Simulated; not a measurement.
# Ti3SiN3: the cost of one run

Computed with an electronic-structure code (DFT PBE, scalar-relativistic, plane waves, PAW, unless a step's input says otherwise).

3 further runs of the same task are left out: 1 for a known fault of the program, 2 set aside as unsound or not needed.

## Step 1: The system as given

Symmetry: Fm-3m, No. 225, cubic system. Conventional cell: a = 4.244 Å, b = 4.244 Å, c = 4.244 Å, α = 90.00°, β = 90.00°, γ = 90.00°. Ti (site symmetry m-3m) has 6 N at 2.12 Å as nearest neighbours. N (site symmetry m-3m) has 6 Ti at 2.12 Å as nearest neighbours.

Structure file:

```cif
data_structure
_symmetry_space_group_name_H-M 'P 1'
_symmetry_Int_Tables_number 1
_cell_length_a 3.0010
_cell_length_b 3.0010
_cell_length_c 3.0010
_cell_angle_alpha 60.000
_cell_angle_beta 60.000
_cell_angle_gamma 60.000
_cell_volume 19.11
loop_
_atom_site_label
_atom_site_type_symbol
_atom_site_fract_x
_atom_site_fract_y
_atom_site_fract_z
_atom_site_occupancy
Ti1 Ti 0.00000 0.00000 0.00000 1
N1 N 0.50000 0.50000 0.50000 1
```

Source of the structure: the Crystallography Open Database.

## Step 5: Setting up the map

Atoms count from 1 in the order of the input.

Si is moved over the surface cell; relaxed at each place: the height of the adsorbate's atoms; substrate rigid; the origin of the map has the adsorbate above Ti6.

First coordinate, position of Si7 along the first surface vector, from above Ti6: 6 values from 0.000 to 0.833, periodic. Second coordinate, position of Si7 along the second surface vector, from above Ti6: 6 values from 0.000 to 0.833, periodic.

Relaxed at each point: the height of the adsorbate's atoms; substrate rigid. Points are written as (first, second).

The two vectors of the plane (Å): (3.003, 0.000, 0.000); (-1.501, 2.600, 0.000).

(The set-up runs are not shown.)

## Step 6: Point (0/6, 0/6) of the map's two axes

The input, input.yaml:

```yaml
crystal:
  lattice:
    - [3.0028555065, 0.0, 0.0]
    - [-1.5014277533, 2.6005491526, 0.0]
    - [0.0, 0.0, 21.5541471922]
  atoms:
    - { symbol: "N", position: [0.3333333333, 0.6666666667, 0.1855791354] }
    - { symbol: Ti, position: [0.6666666667, 0.3333333333, 0.242454994] }
    - { symbol: "N", position: [0.0, 0.0, 0.2993308525] }
    - { symbol: Ti, position: [0.3333333333, 0.6666666667, 0.357509783] }
    - { symbol: "N", position: [0.6666666667, 0.3333333333, 0.4147299352] }
    - { symbol: Ti, position: [0.0, 0.0, 0.4664599858] }
    - { symbol: Si, position: [0.0, 0.0, 0.5926537978] }
basis:
  ecutwfc: 420
kpoints:
  mp_grid: { grid: [9, 9, 1] }
hamiltonian:
  xc: pbe
  pseudopotentials: { kind: paw, paw: { folder: soft_1 } }
scf:
  occupations: { method: gaussian, width: 0.1 }
output:
  forces: true
  eigenvalues: true
relax:
  adjacent_minimum: "off"
  f_tol: 0.025
  max_steps: 16
  constraints: [{ sites: [0, 1, 2, 3, 4, 5] }, { sites: [6], fix: xy }]
efield:
  axis: 3
  dipole_correction: true
  ramp_width: 0.04
```

Command:

```sh
> dft run input.yaml --threads 2 --pin off --max-ram 6144MiB --backend cpu --events-out ev --progress --plain --runs-dir out
```

Q: Estimate wall time and peak memory on 2 threads of Arm Neoverse V2, shared host.

About 11 s, with a peak of 0.42 GiB.
